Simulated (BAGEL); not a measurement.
# PBE0/cc-pVDZ (density fitting with qzvpp-jkfit) run of CH5BO2 (SMILES COBO)

What is the energy change on altering one bond length of CH5BO2 at PBE0/cc-pVDZ (density fitting with qzvpp-jkfit)? 

Program for the calculation: BAGEL 1.2.2.

## 1. The system as given

The species is CH5BO2 (9 atoms), meant as a singlet with charge 0. As SMILES, `COBO`. The shape is that of a PBE0-D4/def2-TZVP optimisation. This is one conformer, not always the lowest.

Bond lengths: C1–O2 1.410 Å, O2–B3 1.356 Å, B3–O4 1.356 Å, C1–H5 1.094 Å, C1–H6 1.092 Å, C1–H7 1.092 Å, B3–H8 1.199 Å, O4–H9 0.962 Å. Some angles: C1–O2–B3 121.7°, O2–B3–O4 119.6°, O2–C1–H5 111.5°, O2–C1–H6 109.2°, O2–C1–H7 109.3°, O2–B3–H8 121.8°, O4–B3–H8 118.6°, B3–O4–H9 112.1°, H5–C1–H6 109.1°, H5–C1–H7 109.0°.

## 2. A single-point energy at PBE0/cc-pVDZ (density fitting with qzvpp-jkfit)

job.json

```json
{ "bagel": [

{
  "title": "molecule",
  "basis": "cc-pvdz.json",
  "df_basis": "qzvpp-jkfit",
  "angstrom": "true",
  "geometry": [
    { "atom": "C", "xyz": [    0.281800,    0.801900,   -1.057400 ] },
    { "atom": "O", "xyz": [   -0.113500,    0.454800,    0.251000 ] },
    { "atom": "B", "xyz": [   -0.134900,   -0.834100,    0.671600 ] },
    { "atom": "O", "xyz": [   -0.524600,   -1.118500,    1.938500 ] },
    { "atom": "H", "xyz": [    0.568100,   -0.079800,   -1.637600 ] },
    { "atom": "H", "xyz": [    1.131400,    1.486400,   -1.006200 ] },
    { "atom": "H", "xyz": [   -0.544800,    1.307500,   -1.561700 ] },
    { "atom": "H", "xyz": [    0.183900,   -1.738400,   -0.047600 ] },
    { "atom": "H", "xyz": [   -0.758900,   -0.326300,    2.432200 ] }
  ]
},
{ "title": "ks", "xc_func": "pbe0" },
{ "title": "print", "file": "orbitals.molden", "orbitals": "true" }

]}
```

The basis set cc-pVDZ is read from a file made from the Basis Set Exchange's data (not shown).

On the command line:

```console
$ BAGEL_NUM_THREADS=1 BAGEL job.json > job.out
```

The program printed:

```text
* using 1 threads per process

  ===============================================================
  ===============================================================

  *** Geometry ***

  { "atom" : "C", "xyz" : [      0.532525,      1.515371,     -1.998196 ] },
  { "atom" : "O", "xyz" : [     -0.214484,      0.859447,      0.474321 ] },
  { "atom" : "B", "xyz" : [     -0.254924,     -1.576221,      1.269140 ] },
  { "atom" : "O", "xyz" : [     -0.991350,     -2.113659,      3.663234 ] },
  { "atom" : "H", "xyz" : [      1.073553,     -0.150800,     -3.094616 ] },
  { "atom" : "H", "xyz" : [      2.138036,      2.808889,     -1.901442 ] },
  { "atom" : "H", "xyz" : [     -1.029523,      2.470817,     -2.951185 ] },
  { "atom" : "H", "xyz" : [      0.347521,     -3.285100,     -0.089951 ] },
  { "atom" : "H", "xyz" : [     -1.434113,     -0.616618,      4.596192 ] },

  Number of auxiliary basis functions:      394

  Since a DF basis is specified, we compute 2- and 3-index integrals:
    o Being stored without compression. Storage requirement is 0.021 GB

  Number of basis functions:       81
  Number of electrons      :       32

    * METHOD: MOLECULE                             0.16

  *** Kohn-Sham DFT ***

    * Removing 16288 points whose weight is below 1.00e-10
    * Grid points: 117866

  === Nuclear Repulsion ===
   115.4389504612

       - DIIS with orbital gradients will be used.

  === KS iteration (pbe0 / cc-pvdz.json) ===
      0       -188.79040048          0.11944941           0.32
      1       -155.88458597          0.18354233           0.31
      2       -179.94060168          0.14968206           0.30
      3       -206.81606855          0.12967784           0.30
      4       -210.94989828          0.08507933           0.31
      5       -215.80749373          0.02992131           0.31
      6       -216.07948957          0.01961947           0.30
      7       -216.21179797          0.00981481           0.31
      8       -216.25901781          0.00237517           0.31
      9       -216.26124952          0.00133043           0.31
     10       -216.26220799          0.00029775           0.30
     11       -216.26224839          0.00003795           0.31
     12       -216.26224891          0.00002085           0.31
     13       -216.26224909          0.00000753           0.32
     14       -216.26224912          0.00000194           0.32
     15       -216.26224912          0.00000069           0.32
     16       -216.26224912          0.00000025           0.31
     17       -216.26224912          0.00000005           0.31
     18       -216.26224912          0.00000001           0.31
     19       -216.26224912          0.00000001           0.31
     20       -216.26224912          0.00000000           0.31
    * SCF iteration converged.

    * Permanent dipole moment:
           (   -0.046999,    -0.612855,     0.317913) a.u.

    * METHOD: KS                                   7.22

    * METHOD: PRINT                                0.02

  ===============================================================
```

Run time: 7.8 s. Hardware: 1 thread of Arm Neoverse V1, shared host; peak memory 0.43 GiB.

## 3. The distorted shape, same level

calc.json

```json
{ "bagel": [

{
  "title": "molecule",
  "basis": "cc-pvdz.json",
  "df_basis": "qzvpp-jkfit",
  "angstrom": true,
  "geometry": [
    { "atom": "C", "xyz": [    0.405793,    0.726058,   -0.981753 ] },
    { "atom": "O", "xyz": [    0.010493,    0.378958,    0.326647 ] },
    { "atom": "B", "xyz": [   -0.010907,   -0.909942,    0.747247 ] },
    { "atom": "O", "xyz": [   -0.400607,   -1.194342,    2.014147 ] },
    { "atom": "H", "xyz": [    0.692093,   -0.155642,   -1.561953 ] },
    { "atom": "H", "xyz": [    1.255393,    1.410558,   -0.930553 ] },
    { "atom": "H", "xyz": [   -0.544800,    1.307500,   -1.561700 ] },
    { "atom": "H", "xyz": [    0.307893,   -1.814242,    0.028047 ] },
    { "atom": "H", "xyz": [   -0.634907,   -0.402142,    2.507847 ] }
  ]
},
{
  "title": "ks",
  "xc_func": "pbe0"
},
{
  "title": "print",
  "file": "orbitals.molden",
  "orbitals": true
}

]}
```

The basis set cc-pVDZ is read from a file made from the Basis Set Exchange's data (not shown).

On the command line:

```console
$ BAGEL_NUM_THREADS=1 BAGEL calc.json > calc.out
```

The program printed:

```text
* using 1 threads per process

  ===============================================================
  ===============================================================

  *** Geometry ***

  { "atom" : "C", "xyz" : [      0.766838,      1.372051,     -1.855244 ] },
  { "atom" : "O", "xyz" : [      0.019829,      0.716127,      0.617273 ] },
  { "atom" : "B", "xyz" : [     -0.020611,     -1.719541,      1.412092 ] },
  { "atom" : "O", "xyz" : [     -0.757038,     -2.256979,      3.806186 ] },
  { "atom" : "H", "xyz" : [      1.307866,     -0.294121,     -2.951663 ] },
  { "atom" : "H", "xyz" : [      2.372349,      2.665568,     -1.758490 ] },
  { "atom" : "H", "xyz" : [     -1.029523,      2.470817,     -2.951185 ] },
  { "atom" : "H", "xyz" : [      0.581833,     -3.428421,      0.053001 ] },
  { "atom" : "H", "xyz" : [     -1.199800,     -0.759938,      4.739144 ] },

  Number of auxiliary basis functions:      394

  Since a DF basis is specified, we compute 2- and 3-index integrals:
    o Being stored without compression. Storage requirement is 0.021 GB

  Number of basis functions:       81
  Number of electrons      :       32

    * METHOD: MOLECULE                             0.16

  *** Kohn-Sham DFT ***

    * Removing 16055 points whose weight is below 1.00e-10
    * Grid points: 118099

  === Nuclear Repulsion ===
   114.8319056044

       - DIIS with orbital gradients will be used.

  === KS iteration (pbe0 / cc-pvdz.json) ===
      0       -188.76701392          0.12018593           0.31
      1       -156.04598887          0.18019880           0.31
      2       -180.23571446          0.14890680           0.31
      3       -207.22664978          0.12704588           0.30
      4       -210.79767721          0.08285554           0.30
      5       -215.93562979          0.02361128           0.30
      6       -216.12894544          0.01573970           0.30
      7       -216.22922382          0.00645840           0.31
      8       -216.24940088          0.00184424           0.31
      9       -216.25066261          0.00105496           0.30
     10       -216.25127737          0.00021090           0.31
     11       -216.25129759          0.00004129           0.30
     12       -216.25129829          0.00001502           0.30
     13       -216.25129835          0.00001100           0.30
     14       -216.25129841          0.00000128           0.31
     15       -216.25129841          0.00000078           0.31
     16       -216.25129841          0.00000023           0.30
     17       -216.25129841          0.00000007           0.31
     18       -216.25129841          0.00000002           0.30
     19       -216.25129841          0.00000002           0.31
     20       -216.25129841          0.00000000           0.30
    * SCF iteration converged.

    * Permanent dipole moment:
           (   -0.079500,    -0.573972,     0.271985) a.u.

    * METHOD: KS                                   7.08

    * METHOD: PRINT                                0.02

  ===============================================================
```

Run time: 7.5 s. Hardware: 1 thread of Arm Neoverse V1, shared host; peak memory 0.43 GiB.

## 4. Outcome

Level: PBE0/cc-pVDZ (density fitting with qzvpp-jkfit).

```
                                                         quantity          value
                                        first shape: total energy  -216.26225 Eh
                                       first shape: dipole moment         1.76 D
                                         first shape: HOMO energy       -8.38 eV
                                         first shape: LUMO energy        1.43 eV
                                       first shape: HOMO–LUMO gap        9.81 eV
                                    distorted shape: total energy  -216.25130 Eh
                                   distorted shape: dipole moment         1.63 D
                                     distorted shape: HOMO energy       -8.33 eV
                                     distorted shape: LUMO energy        1.36 eV
                                   distorted shape: HOMO–LUMO gap        9.69 eV
energy change with the C1–H7 bond stretched from 1.092 to 1.256 Å       0.298 eV
```

In words: With the C1–H7 bond stretched from 1.092 to 1.256 Å the energy rises by 0.30 eV (28.8 kJ/mol). The first shape isn't relaxed at this level, so the change isn't measured from a minimum.
